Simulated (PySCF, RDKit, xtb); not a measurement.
# BGeNH2: from the formula to a structure, part 2 of 3

Given the formula BGeNH2 and nothing else, which arrangement of the atoms is the most stable in the gas at 298.15 K, and what are its properties?

xtb, the unnamed code and PySCF; isolated molecules. The steps go on from the part before.

**6. Relaxing the best candidates**

4 candidates are relaxed at PBE0-D4/def2-SVP (chosen among the lowest in one piece). The first, c457:

File calc.py:

```python
from pyscf import gto, dft
from pyscf.geomopt.geometric_solver import kernel as optimise

mol = gto.Mole()
mol.atom = '''
B   -0.187573  -0.226177  -0.575056
Ge   0.443361   2.122403   1.251234
N    0.102239   0.849088   0.259057
H    0.379275  -1.245701  -0.429355
H   -0.995372  -0.106023  -1.420581
'''
mol.verbose = 3
mol.charge = 0
mol.basis = 'def2-svp'
mol.max_memory = 3720
mol.build()

mf = dft.RKS(mol, xc='pbe0')
mf = mf.density_fit(auxbasis='def2-universal-jkfit')
mf.max_cycle = 100
mf.grids.level = 3
mf.disp = 'd4'
mf.conv_tol = 1e-09
converged, mol_eq = optimise(mf, maxsteps=120, convergence_set='GAU')
print('converged:', converged)
print(mol_eq.tostring())

mf.reset(mol_eq)
mol = mol_eq
mf.kernel()
if not mf.converged:
    mf = mf.newton().run(mf.mo_coeff, mf.mo_occ)
etot = mf.e_tot
print(f'total energy: {etot:.8f} hartree')
```

On the command line:

```bash
$ OMP_NUM_THREADS=2 python calc.py
```

The log of the run:

```text
#|     Arguments passed to driver run_optimizer():      |#
convergence_set           GAU
maxiter                   120
----------------------------------------------------------
Custom engine selected.
Bonds will be generated from interatomic distances less than 1.20 times sum of covalent radii
15 internal coordinates being used (instead of 15 Cartesians)
Internal coordinate system (atoms numbered from 1):
Distance 1-3
Distance 1-4
Distance 1-5
Distance 2-3
Angle 3-1-5
Angle 4-1-5
LinearAngleX 1-3-2
LinearAngleY 1-3-2
Out-of-Plane 1-3-4-5
Translation-X 1-5
Translation-Y 1-5
Translation-Z 1-5
Rotation-A 1-5
Rotation-B 1-5
Rotation-C 1-5
> ===== Optimization Info: ====
> Job type: Energy minimization
> Maximum number of optimization cycles: 120
> Initial / maximum trust radius (Angstrom): 0.100 / 0.300
> Convergence Criteria:
> Will converge when all 5 criteria are reached:
>  |Delta-E| < 1.00e-06
>  RMS-Grad  < 3.00e-04
>  Max-Grad  < 4.50e-04
>  RMS-Disp  < 1.20e-03
>  Max-Disp  < 1.80e-03
> === End Optimization Info ===

Geometry optimization cycle 1
Cartesian coordinates (Angstrom)
 Atom        New coordinates             dX        dY        dZ
   B  -0.187573  -0.226177  -0.575056    0.000000  0.000000  0.000000
  Ge   0.443361   2.122403   1.251234   -0.000000  0.000000  0.000000
   N   0.102239   0.849088   0.259057    0.000000  0.000000  0.000000
   H   0.379275  -1.245701  -0.429355    0.000000  0.000000  0.000000
   H  -0.995372  -0.106023  -1.420581    0.000000  0.000000  0.000000

WARN: Mole.unit (angstrom) is changed to Bohr

converged SCF energy = -2157.12057950341
--------------- DFRKS_Scanner gradients ---------------
         x                y                z
0 B    -0.0032227860    -0.0115539756    -0.0088057278
1 Ge    -0.0039829995    -0.0148949223    -0.0115881300
2 N     0.0027359719     0.0101466775     0.0078371585
3 H    -0.0088331550     0.0173270102    -0.0016855637
4 H     0.0133031611    -0.0010043863     0.0142836522
----------------------------------------------
cycle 1: E = -2157.1205795  dE = -2157.12  norm(grad) = 0.0390946
Step    0 : Gradient = 1.748e-02/1.954e-02 (rms/max) Energy = -2157.1205795034
Hessian Eigenvalues: 4.50000e-02 5.00000e-02 5.00000e-02 ... 2.65407e-01 4.26671e-01 4.70799e-01

Geometry optimization cycle 2
Cartesian coordinates (Angstrom)
 Atom        New coordinates             dX        dY        dZ
   B  -0.182759  -0.224846  -0.574026    0.004814  0.001331  0.001030
  Ge   0.447115   2.150043   1.270227    0.003754  0.027640  0.018993
   N   0.105125   0.856854   0.264069    0.002886  0.007766  0.005012
   H   0.392394  -1.284937  -0.431633    0.013119 -0.039236 -0.002278
   H  -1.019956  -0.104604  -1.445528   -0.024584  0.001419 -0.024947
converged SCF energy = -2157.12243459281
--------------- DFRKS_Scanner gradients ---------------
         x                y                z
0 B     0.0001638988    -0.0030566809    -0.0021436614
1 Ge     0.0004669801     0.0017210736     0.0013622451
2 N    -0.0005185532     0.0003627909    -0.0001588476
3 H    -0.0003856249     0.0004386528     0.0000979551
4 H     0.0002703381     0.0005550324     0.0008814072
----------------------------------------------
cycle 2: E = -2157.12243459  dE = -0.00185509  norm(grad) = 0.00457557
Step    1 : Displace = 2.899e-02/4.120e-02 (rms/max) Trust = 1.000e-01 (=) Grad = 2.046e-03/3.737e-03 (rms/max) E (change) = -2157.1224345928 (-1.855e-03) Quality = 0.963
Hessian Eigenvalues: 4.50666e-02 4.99987e-02 5.00000e-02 ... 2.65452e-01 4.42520e-01 4.87684e-01

Geometry optimization cycle 3
Cartesian coordinates (Angstrom)
 Atom        New coordinates             dX        dY        dZ
   B  -0.190594  -0.223682  -0.570210   -0.007835  0.001164  0.003816
  Ge   0.451461   2.145928   1.268458    0.004345 -0.004115 -0.001768
   N   0.102838   0.855319   0.265308   -0.002287 -0.001535  0.001239
   H   0.397730  -1.278588  -0.429457    0.005336  0.006349  0.002177
   H  -1.019359  -0.107575  -1.453069    0.000596 -0.002971 -0.007541
converged SCF energy = -2157.12244504299
--------------- DFRKS_Scanner gradients ---------------
         x                y                z
0 B    -0.0013609145    -0.0011808503     0.0002804080
1 Ge     0.0000180832     0.0000442655     0.0000325186
2 N     0.0005414007     0.0002834755     0.0000321512
3 H     0.0006304894     0.0004085165     0.0000914977
4 H     0.0001729559     0.0004667285    -0.0003960554
----------------------------------------------
cycle 3: E = -2157.12244504  dE = -1.04502e-05  norm(grad) = 0.00216341
Step    2 : Displace = 7.262e-03/9.114e-03 (rms/max) Trust = 1.414e-01 (+) Grad = 9.675e-04/1.823e-03 (rms/max) E (change) = -2157.1224450430 (-1.045e-05) Quality = 0.407
Hessian Eigenvalues: 4.98766e-02 5.00000e-02 5.00000e-02 ... 2.69035e-01 4.08326e-01 4.50113e-01

Geometry optimization cycle 4
Cartesian coordinates (Angstrom)
 Atom        New coordinates             dX        dY        dZ
   B  -0.183546  -0.219401  -0.575338    0.007048  0.004281 -0.005129
  Ge   0.448619   2.143949   1.269694   -0.002841 -0.001979  0.001235
   N   0.105383   0.856539   0.262986    0.002545  0.001220 -0.002321
   H   0.393692  -1.280312  -0.427995   -0.004038 -0.001724  0.001462
   H  -1.022057  -0.110680  -1.450734   -0.002698 -0.003105  0.002336
converged SCF energy = -2157.12245189183
--------------- DFRKS_Scanner gradients ---------------
         x                y                z
0 B     0.0006897717     0.0009686324    -0.0002050456
1 Ge    -0.0002607463    -0.0009652720    -0.0007453777
2 N     0.0000747536     0.0001865938     0.0006004617
3 H     0.0000203911    -0.0001518826     0.0004683946
4 H    -0.0005260380    -0.0000188188    -0.0000801609
----------------------------------------------
cycle 4: E = -2157.12245189  dE = -6.84884e-06  norm(grad) = 0.00198463
Step    3 : Displace = 5.716e-03/9.535e-03 (rms/max) Trust = 1.414e-01 (=) Grad = 8.876e-04/1.247e-03 (rms/max) E (change) = -2157.1224518918 (-6.849e-06) Quality = 0.351
Hessian Eigenvalues: 4.97803e-02 5.00000e-02 5.00000e-02 ... 2.65415e-01 4.35910e-01 4.48267e-01

Geometry optimization cycle 5
Cartesian coordinates (Angstrom)
 Atom        New coordinates             dX        dY        dZ
   B  -0.184247  -0.222143  -0.571900   -0.000702 -0.002741  0.003439
  Ge   0.447789   2.147717   1.268413   -0.000831  0.003768 -0.001281
   N   0.104547   0.856659   0.264196   -0.000836  0.000121  0.001209
   H   0.392694  -1.283858  -0.434017   -0.000997 -0.003547 -0.006022
   H  -1.018673  -0.108895  -1.449294    0.003385  0.001785  0.001440
converged SCF energy = -2157.12245819022
--------------- DFRKS_Scanner gradients ---------------
         x                y                z
0 B     0.0002433577    -0.0001925199     0.0002437914
1 Ge    -0.0000075208    -0.0000582398    -0.0000331476
2 N    -0.0001876127     0.0003038969    -0.0000842476
3 H    -0.0001084167    -0.0001352134    -0.0001918245
4 H     0.0000584217     0.0001031804     0.0001047789
----------------------------------------------
cycle 5: E = -2157.12245819  dE = -6.29839e-06  norm(grad) = 0.000621924
Step    4 : Displace = 4.576e-03/6.794e-03 (rms/max) Trust = 1.414e-01 (=) Grad = 2.781e-04/3.946e-04 (rms/max) E (change) = -2157.1224581902 (-6.298e-06) Quality = 0.673
Hessian Eigenvalues: 4.96700e-02 5.00000e-02 5.00000e-02 ... 2.80012e-01 4.22740e-01 4.50166e-01

Geometry optimization cycle 6
Cartesian coordinates (Angstrom)
 Atom        New coordinates             dX        dY        dZ
   B  -0.185686  -0.221803  -0.573426   -0.001439  0.000340 -0.001527
  Ge   0.449051   2.146289   1.269017    0.001263 -0.001428  0.000603
   N   0.104336   0.856099   0.263624   -0.000211 -0.000560 -0.000572
   H   0.394058  -1.281359  -0.431831    0.001364  0.002499  0.002186
   H  -1.019579  -0.110630  -1.451644   -0.000906 -0.001736 -0.002350
converged SCF energy = -2157.12245966975
--------------- DFRKS_Scanner gradients ---------------
         x                y                z
0 B    -0.0001245627    -0.0001735249    -0.0000952892
1 Ge     0.0000483943     0.0001702496     0.0001387036
2 N     0.0000296744    -0.0001020019    -0.0000551316
3 H     0.0000311611     0.0000895054     0.0000489917
4 H     0.0000144328     0.0000364421     0.0000019067
----------------------------------------------
cycle 6: E = -2157.12245967  dE = -1.47953e-06  norm(grad) = 0.000364032
Step    5 : Displace = 2.476e-03/3.842e-03 (rms/max) Trust = 1.414e-01 (=) Grad = 1.628e-04/2.339e-04 (rms/max) E (change) = -2157.1224596698 (-1.480e-06) Quality = 0.712
Hessian Eigenvalues: 4.88219e-02 5.00000e-02 5.00000e-02 ... 3.27355e-01 4.16209e-01 4.51045e-01

Geometry optimization cycle 7
Cartesian coordinates (Angstrom)
 Atom        New coordinates             dX        dY        dZ
   B  -0.185175  -0.221776  -0.573685    0.000511  0.000027 -0.000258
  Ge   0.448558   2.146135   1.268535   -0.000493 -0.000154 -0.000481
   N   0.104390   0.856051   0.263304    0.000055 -0.000048 -0.000320
   H   0.393853  -1.281948  -0.432559   -0.000205 -0.000589 -0.000728
   H  -1.019395  -0.110859  -1.451738    0.000184 -0.000229 -0.000094
converged SCF energy = -2157.12245987725
--------------- DFRKS_Scanner gradients ---------------
         x                y                z
0 B     0.0000093245     0.0000169259     0.0000200665
1 Ge    -0.0000042627    -0.0000264914    -0.0000143226
2 N     0.0000065672     0.0000181029     0.0000151174
3 H     0.0000024127    -0.0000001365     0.0000176028
4 H    -0.0000152622     0.0000121936     0.0000006130
----------------------------------------------
cycle 7: E = -2157.12245988  dE = -2.07499e-07  norm(grad) = 5.47565e-05
Step    6 : Displace = 4.376e-04/6.507e-04 (rms/max) Trust = 1.414e-01 (=) Grad = 2.449e-05/3.042e-05 (rms/max) E (change) = -2157.1224598772 (-2.075e-07) Quality = 0.926
Hessian Eigenvalues: 4.88219e-02 5.00000e-02 5.00000e-02 ... 3.27355e-01 4.16209e-01 4.51045e-01
Converged! =D

converged: True
B          -0.18517513       -0.22177565       -0.57368489
Ge          0.44855767        2.14613502        1.26853538
N           0.10439034        0.85605082        0.26330375
H           0.39385287       -1.28194775       -0.43255940
H          -1.01939521       -0.11085944       -1.45173756
converged SCF energy = -2157.1224598773
total energy: -2157.12245988 hartree
```

Wall time 19 s (2 threads of Arm Neoverse V1, shared host); peak memory 0.76 GiB.

Energy change by step (eV): 0.0000, -0.0505, -0.0508, -0.0510, -0.0511, -0.0512, -0.0512.

After the run. Bond lengths: B1–N3 1.395 Å, Ge2–N3 1.671 Å, B1–H4 1.216 Å, B1–H5 1.216 Å. Angles: B1–N3–Ge2 179.9°, N3–B1–H4 120.3°, N3–B1–H5 120.3°, H4–B1–H5 119.3°.

**7. The relaxed candidates**

In the column r2SCAN-D4/def2-SVP, labels ending in r are relaxed at that level and the others are single points on GFN2-xTB geometries, so part of their difference is relaxation.

```csv
label,spin,r2SCAN-D4/def2-SVP (kcal/mol),"PBE0-D4/def2-SVP, relaxed (kcal/mol)",time
c457,singlet,0.0,0.0,19 s
c590,singlet,7.6,4.4,19 s
c782,singlet,10.5,9.5,19 s
c056ar,singlet,12.2,12.2,17 s
```

c457: Bond lengths: B1–N3 1.395 Å, Ge2–N3 1.671 Å, B1–H4 1.216 Å, B1–H5 1.216 Å. Angles: B1–N3–Ge2 179.9°, N3–B1–H4 120.3°, N3–B1–H5 120.3°, H4–B1–H5 119.3°.

c590: Bond lengths: B1–Ge2 2.050 Å, B1–N3 1.380 Å, Ge2–N3 1.882 Å, N3–H4 1.017 Å, B1–H5 1.203 Å. Angles: B1–Ge2–N3 40.8°, Ge2–B1–N3 63.1°, B1–N3–Ge2 76.1°, Ge2–B1–H5 162.1°, N3–B1–H5 134.9°, B1–N3–H4 138.5°, Ge2–N3–H4 145.3°.

c782: Bond lengths: B1–N3 1.261 Å, Ge2–N3 1.827 Å, B1–H4 1.184 Å, Ge2–H5 1.606 Å. Angles: B1–N3–Ge2 172.1°, N3–B1–H4 179.7°, N3–Ge2–H5 94.7°.

c056ar: Bond lengths: B1–Ge2 2.148 Å, B1–N3 1.381 Å, Ge2–N3 1.796 Å, B1–H4 1.207 Å, B1–H5 1.343 Å. Angles: B1–Ge2–N3 39.7°, Ge2–B1–N3 56.2°, B1–N3–Ge2 84.0°, Ge2–B1–H4 168.9°, Ge2–B1–H5 60.1°, N3–B1–H4 134.8°, N3–B1–H5 116.4°, H4–B1–H5 108.8°.

**8. Are they minima? Harmonic frequencies**

The lowest few go on as finalists (c056ar drops out). In this search the thermal terms come from GFN2-xTB at its own nearest minimum. The first, c457:

File start.xyz:

```xyz
5
c457
B     -0.185175    -0.221776    -0.573685
Ge     0.448558     2.146135     1.268535
N      0.104390     0.856051     0.263304
H      0.393853    -1.281948    -0.432559
H     -1.019395    -0.110859    -1.451738
```

On the command line:

```bash
$ xtb start.xyz --gfn 2 --ohess tight
```

The log of the run, shortened:

```text
[...]
         ::                     SUMMARY                     ::
         :::::::::::::::::::::::::::::::::::::::::::::::::::::
         :: total energy              -7.138338535543 Eh    ::
         :: gradient norm              0.000155580880 Eh/a0 ::
         :: HOMO-LUMO gap              2.698578935405 eV    ::
         ::.................................................::
         :: SCC energy                -7.209014387502 Eh    ::
         :: -> isotropic ES            0.021592304162 Eh    ::
         :: -> anisotropic ES          0.009819377767 Eh    ::
         :: -> anisotropic XC          0.001160769538 Eh    ::
         :: -> dispersion             -0.002396943205 Eh    ::
         :: repulsion energy           0.070675851959 Eh    ::
         :: add. restraining           0.000000000000 Eh    ::
         :: total charge               0.000000000000 e     ::
         :::::::::::::::::::::::::::::::::::::::::::::::::::::
[...]
          | TOTAL ENERGY               -7.138338535543 Eh   |
          | TOTAL ENTHALPY             -7.109108172711 Eh   |
          | TOTAL FREE ENERGY          -7.140172295052 Eh   |
          | GRADIENT NORM               0.000155580736 Eh/α |
[...]
```

**9. Zero-point energy and free-energy terms**

As xtb prints them, at 298.15 K, with its own treatment of low modes:

```csv
label,SMILES,spin,lowest mode (cm⁻¹),zero-point (kcal/mol),G − E (kcal/mol)
c457,[BH2][N][Ge] ‡,singlet,176,15.1,-1.2
c590,[BH]1[NH][Ge]1 ‡,singlet,541,16.5,0.0
c782,[BH][N][GeH] ‡,singlet,174,12.8,-4.1
```

‡ marks the bonded skeleton alone, with all bonds drawn single: no Lewis structure was assigned that passes a check against the bond lengths.

**10. Last filter: a higher level**

Single points at CCSD(T)/def2-TZVP on the refined geometries decide the order.

c457, CCSD(T)/def2-TZVP:

File input.py:

```python
# B[N+]#[Ge-]
from pyscf import gto, cc

mol = gto.M(
    atom='''
B       -0.185175      -0.221776      -0.573685
Ge       0.448558       2.146135       1.268535
N        0.104390       0.856051       0.263304
H        0.393853      -1.281948      -0.432559
H       -1.019395      -0.110859      -1.451738
''',
    verbose=3,
    basis='def2-tzvp',
    max_memory=3720,
    charge=0,
)

mf = mol.RHF()
mf.conv_tol = 1e-09
mf.max_cycle = 100
mf.kernel()
if not mf.converged:
    mf = mf.newton().run(mf.mo_coeff, mf.mo_occ)

mycc = cc.CCSD(mf, frozen=11)
mycc.kernel()
e_t = mycc.ccsd_t()
etot = mycc.e_tot + e_t
print('Final energy', etot)
```

On the command line:

```bash
$ OMP_NUM_THREADS=2 python input.py
```

The log of the run:

```text
converged SCF energy = -2155.69399438829
E(CCSD) = -2156.230463234562  E_corr = -0.5364688462762917
CCSD(T) correction = -0.0271475679015824
Final energy -2156.257610802463
```

Wall time 68 s (2 threads of Arm Neoverse V1, shared host); peak memory 1.1 GiB.

**11. c590 at CCSD(T)/def2-TZVP**

File mol.xyz:

```xyz
5
BGeH2N
B     -0.973830    -0.694195    -0.064090
Ge     0.980503    -1.238256     0.228997
N     -0.046749    -0.202062    -0.959600
H     -0.024781     0.392492    -1.784872
H     -2.164804    -0.588750     0.069016
```

File input.py:

```python
# [BH-]1=[Ge]=[NH+]1
from pyscf import gto, scf, cc

mol = gto.M(
    atom='mol.xyz',
    charge=0,
    basis='def2-tzvp',
    verbose=3,
    max_memory=3720,
)

hf = scf.RHF(mol)
hf.conv_tol = 1e-09
hf.max_cycle = 100
hf.kernel()
if not hf.converged:
    hf = hf.newton().run(hf.mo_coeff, hf.mo_occ)

mycc = cc.CCSD(hf, frozen=11)
mycc.kernel()
e_t = mycc.ccsd_t()
e_tot = mycc.e_tot + e_t
print(f'total energy: {e_tot:.8f} hartree')
```

On the command line:

```bash
$ OMP_NUM_THREADS=2 python input.py
```

The log of the run:

```text
converged SCF energy = -2155.67933044523
E(CCSD) = -2156.218471299485  E_corr = -0.5391408542501934
CCSD(T) correction = -0.0256134120257741
total energy: -2156.24408471 hartree
```

Run time: 64 s. Hardware: 2 threads of Arm Neoverse V1, shared host; peak memory 1.1 GiB.

**12. Free energies and the winner**

Energies in kcal/mol from c457; G adds the thermal terms to the CCSD(T)/def2-TZVP energy. The columns left of the relaxed level are at the tight-binding geometries.

```csv
label,SMILES,spin,GFN2-xTB,HF/STO-3G,r2SCAN-D4/def2-SVP,PBE0-D4/def2-SVP,HF/def2-TZVP,MP2/def2-TZVP,CCSD(T)/def2-TZVP,G,share at equilibrium,T1
c457,[BH2][N][Ge] ‡,singlet,0.0,0.0,0.0,0.0,0.0,0.0,0.0,0.0,100.0 %,0.018
c782,[BH][N][GeH] ‡,singlet,7.3,20.1,10.5,9.5,3.5,12.4,9.9,7.0,< 0.1 %,0.015
c590,[BH]1[NH][Ge]1 ‡,singlet,32.1,18.0,7.6,4.4,9.2,10.7,8.5,9.7,< 0.1 %,0.015
```

‡ marks the bonded skeleton alone, with all bonds drawn single: no Lewis structure was assigned that passes a check against the bond lengths.

Lowest found: c457, `[BH2][N][Ge]` ‡, a singlet. Bond lengths: B1–N3 1.395 Å, Ge2–N3 1.671 Å, B1–H4 1.216 Å, B1–H5 1.216 Å. Angles: B1–N3–Ge2 179.9°, N3–B1–H4 120.3°, N3–B1–H5 120.3°, H4–B1–H5 119.3°.

```xyz
5

B    -0.1852   -0.2218   -0.5737
Ge    0.4486    2.1461    1.2685
N     0.1044    0.8561    0.2633
H     0.3939   -1.2819   -0.4326
H    -1.0194   -0.1109   -1.4517
```

‡ marks the bonded skeleton alone, with all bonds drawn single: no Lewis structure was assigned that passes a check against the bond lengths.

[end of part 2 of 3]
